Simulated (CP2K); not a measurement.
**C2H5FSb (SMILES [CH2][Sb]([CH3])[F]): PM6**

Aim: the vertical electron affinity of C2H5FSb at PM6, from 2 runs. The job is set up through an ASE script.

The results are computed with CP2K 2026.2.

## 1. Starting point

The species is C2H5FSb (9 atoms), meant as a doublet with charge 0. As SMILES, `[CH2][Sb]([CH3])[F]`. Geometry: a GFN2-xTB relaxation, a rough one for these elements and not checked as a minimum. This is one conformer, not always the lowest.

Bond lengths: C1–Sb2 2.082 Å, Sb2–C3 2.179 Å, Sb2–F4 2.018 Å, C1–H5 1.077 Å, C1–H6 1.077 Å, C3–H7 1.082 Å, C3–H8 1.082 Å, C3–H9 1.082 Å. Some angles: C1–Sb2–C3 95.6°, C1–Sb2–F4 91.3°, C3–Sb2–F4 91.1°, Sb2–C1–H5 117.4°, Sb2–C1–H6 118.7°, Sb2–C3–H7 107.0°, Sb2–C3–H8 109.8°, Sb2–C3–H9 108.7°, H5–C1–H6 115.1°, H7–C3–H8 110.4°.

## 2. Energy and gradient at PM6

molecule.xyz reads:

```xyz
9

C     -0.633650     1.501460    -0.575410
Sb     0.770950     0.019310    -0.981160
C      0.601000    -0.970840     0.952900
F     -0.651960    -1.179240    -1.762210
H     -1.492560     1.560500    -1.222230
H     -0.290800     2.444940    -0.184260
H     -0.426690    -1.292390     1.054610
H      1.267740    -1.821900     0.988600
H      0.855980    -0.261840     1.729150
```

calc.py reads:

```python
import numpy as np
from ase.io import read
from ase.calculators.cp2k import CP2K

atoms = read("molecule.xyz")
atoms.set_cell([10.8, 12.3, 11.5])
atoms.center()
inp = """
&FORCE_EVAL
    METHOD Quickstep
    &DFT
        MULTIPLICITY 2
        UNRESTRICTED_KOHN_SHAM T
        &QS
            METHOD PM6
            EPS_DEFAULT 1.0E-10
            &SE
                &COULOMB
                    CUTOFF [angstrom] 50
                    RC_RANGE [angstrom] 0
                &END COULOMB
                &EXCHANGE
                    CUTOFF [angstrom] 50
                    RC_RANGE [angstrom] 0
                &END EXCHANGE
            &END SE
        &END QS
        &POISSON
            PERIODIC NONE
            POISSON_SOLVER ANALYTIC
        &END POISSON
        &SCF
            SCF_GUESS ATOMIC
            EPS_SCF 1.0E-06
            MAX_SCF 30
            &OT
                MINIMIZER DIIS
                PRECONDITIONER FULL_SINGLE_INVERSE
            &END OT
            &OUTER_SCF
                EPS_SCF 1.0E-06
                MAX_SCF 10
            &END OUTER_SCF
        &END SCF
        &PRINT
            &MOMENTS
                PERIODIC F
                REFERENCE COM
                MAX_MOMENT 1
            &END MOMENTS
            &MO_CUBES
                NLUMO 3
                NHOMO -1
                WRITE_CUBE F
            &END MO_CUBES
            &HIRSHFELD OFF
            &END HIRSHFELD
        &END PRINT
    &END DFT
    &SUBSYS
    &END SUBSYS
&END FORCE_EVAL
"""
calculator = CP2K(command="cp2k.psmp -s", label="job", inp=inp, basis_set=None, basis_set_file=None, potential_file=None, pseudo_potential=None, xc=None, cutoff=None, max_scf=None, charge=None, uks=False,
            force_eval_method=None, print_level="LOW", poisson_solver=None, stress_tensor=False)
atoms.calc = calculator
e = atoms.get_potential_energy()
f = atoms.get_forces()
print(f"energy = {e:.6f} eV")
print("forces (eV/angstrom):")
for s, v in zip(atoms.get_chemical_symbols(), f):
    print(f"{s:2s} {v[0]:10.5f} {v[1]:10.5f} {v[2]:10.5f}")
```

Launch:

```sh
OMP_NUM_THREADS=1 python calc.py
```

The program printed:

```text
energy = -908.681905 eV
forces (eV/angstrom):
C     1.36661    0.33139   -1.31872
Sb   -0.50726   -0.48959    0.31842
C     0.71388    0.89986   -1.72632
F     0.14808   -0.09733   -0.26766
H    -0.63684    0.24457    0.44944
H    -0.67389    0.21576    0.48929
H    -0.40604   -0.43600    0.66285
H     0.04867   -0.53377    0.59920
H    -0.05320   -0.13487    0.79350
```

job.out, shortened:

```text
CP2K| version string:                                       CP2K version 2026.2
[...]
 GLOBAL| Method name                                                        CP2K
[...]
 GLOBAL| Run type                                                   ENERGY_FORCE
[...]
 *** WARNING in qs_kind_types.F:2264 :: Information provided in the input ***
 *** file regarding BASIS for KIND <C> will be ignored!                   ***
 *** WARNING in qs_kind_types.F:2264 :: Information provided in the input ***
 *** file regarding BASIS for KIND <Sb> will be ignored!                  ***
 *** WARNING in qs_kind_types.F:2264 :: Information provided in the input ***
 *** file regarding BASIS for KIND <F> will be ignored!                   ***
 *** WARNING in qs_kind_types.F:2264 :: Information provided in the input ***
 *** file regarding BASIS for KIND <H> will be ignored!                   ***
[...]
  *** SCF run converged in    25 steps ***
[...]
 SE_DIPOLE| Moment [Debye]         -2.71026563      -2.46663501      -1.23650469
 SE_DIPOLE| Derivative [a.u.]       0.00000000       0.00000000       0.00000000
 *** WARNING in qs_scf_post_se.F:140 :: Printing of MO cube files not ***
 *** implemented for Semi-Empirical method.                           ***
 ENERGY| Total FORCE_EVAL ( QS ) energy [hartree]            -33.393446999737520
[...]
```

It took 2.6 s on 1 thread of Arm Neoverse N1, shared host; peak memory 0.14 GiB.

## 3. The singlet anion, same level

molecule.xyz is that of step 2.

run.py reads:

```python
import numpy as np
from ase.io import read
from ase.calculators.cp2k import CP2K

atoms = read("molecule.xyz")
atoms.set_cell([10.8, 12.3, 11.5])
atoms.center()
template = """
&FORCE_EVAL
    METHOD QS
    &DFT
        CHARGE -1
        &QS
            METHOD PM6
            EPS_DEFAULT 1.0E-10
            &SE
                &COULOMB
                    CUTOFF [angstrom] 50
                    RC_RANGE [angstrom] 0
                &END COULOMB
                &EXCHANGE
                    CUTOFF [angstrom] 50
                    RC_RANGE [angstrom] 0
                &END EXCHANGE
            &END SE
        &END QS
        &POISSON
            PERIODIC NONE
            POISSON_SOLVER ANALYTIC
        &END POISSON
        &SCF
            SCF_GUESS ATOMIC
            EPS_SCF 1.0E-06
            MAX_SCF 80
            ADDED_MOS 2
            &DIAGONALIZATION
                ALGORITHM STANDARD
            &END DIAGONALIZATION
            &MIXING
                METHOD DIRECT_P_MIXING
                ALPHA 0.4
            &END MIXING
        &END SCF
        ! extra output
        &PRINT
            &MOMENTS
                PERIODIC F
                REFERENCE COM
                MAX_MOMENT 1
            &END MOMENTS
            &MO ON
                ENERGIES T
                OCCUPATION_NUMBERS T
                NDIGITS 6
                &EACH
                    QS_SCF 0
                &END EACH
                ADD_LAST NUMERIC
            &END MO
            &HIRSHFELD OFF
            &END HIRSHFELD
        &END PRINT
    &END DFT
    ! atoms, cell and kinds
    &SUBSYS
    &END SUBSYS
&END FORCE_EVAL
"""
calc = CP2K(command="cp2k.psmp -s", label="qs", inp=template, basis_set=None, basis_set_file=None, potential_file=None, pseudo_potential=None, xc=None, cutoff=None, max_scf=None, charge=None, uks=False,
            force_eval_method=None, print_level="LOW", poisson_solver=None, stress_tensor=False)
atoms.calc = calc
e = atoms.get_potential_energy()
f = atoms.get_forces()
print(f"energy = {e:.6f} eV")
print("forces (eV/angstrom):")
for s, v in zip(atoms.get_chemical_symbols(), f):
    print(f"{s:2s} {v[0]:10.5f} {v[1]:10.5f} {v[2]:10.5f}")
```

Launch:

```sh
OMP_NUM_THREADS=1 python run.py
```

The program printed:

```text
energy = -909.539627 eV
forces (eV/angstrom):
C     2.48964    0.06391   -1.89387
Sb   -1.86310    1.91948    0.50262
C     0.98846   -0.26995   -0.40844
F    -0.18560   -0.86755   -0.74866
H    -0.11349    0.06429    0.92631
H    -0.77944   -0.34425    0.18573
H    -0.31823   -0.16466    0.43589
H    -0.05385   -0.34638    0.50927
H    -0.16438   -0.05491    0.49116
```

qs.out, shortened:

```text
CP2K| version string:                                       CP2K version 2026.2
[...]
 GLOBAL| Method name                                                        CP2K
[...]
 GLOBAL| Run type                                                   ENERGY_FORCE
[...]
 *** WARNING in qs_kind_types.F:2264 :: Information provided in the input ***
 *** file regarding BASIS for KIND <C> will be ignored!                   ***
 *** WARNING in qs_kind_types.F:2264 :: Information provided in the input ***
 *** file regarding BASIS for KIND <Sb> will be ignored!                  ***
 *** WARNING in qs_kind_types.F:2264 :: Information provided in the input ***
 *** file regarding BASIS for KIND <F> will be ignored!                   ***
 *** WARNING in qs_kind_types.F:2264 :: Information provided in the input ***
 *** file regarding BASIS for KIND <H> will be ignored!                   ***
[...]
  *** SCF run converged in    22 steps ***
[...]
 SE_DIPOLE| Moment [Debye]         -6.69477642       1.65266259       0.87711094
 SE_DIPOLE| Derivative [a.u.]       0.00000000       0.00000000       0.00000000
 ENERGY| Total FORCE_EVAL ( QS ) energy [hartree]            -33.424967726835931
[...]
```

Wall time 1.4 s (1 thread of Arm Neoverse N1, shared host); peak memory 0.14 GiB.

## 4. What came out

At PM6:

```
                                         quantity           value
                    doublet C2H5FSb: total energy    -33.39345 Eh
                   doublet C2H5FSb: dipole moment          3.87 D
               doublet C2H5FSb: heat of formation  -15.9 kcal/mol
                      singlet anion: total energy    -33.42497 Eh
                       singlet anion: HOMO energy        -1.50 eV
                       singlet anion: LUMO energy         6.23 eV
                     singlet anion: HOMO–LUMO gap         7.73 eV
                 singlet anion: heat of formation  -35.7 kcal/mol
vertical electron affinity (to the singlet anion)        0.858 eV
```

What this shows: At fixed nuclei the extra electron is bound by 0.86 eV (82.8 kJ/mol). A minimal valence basis can't be trusted even for the sign of an electron affinity.
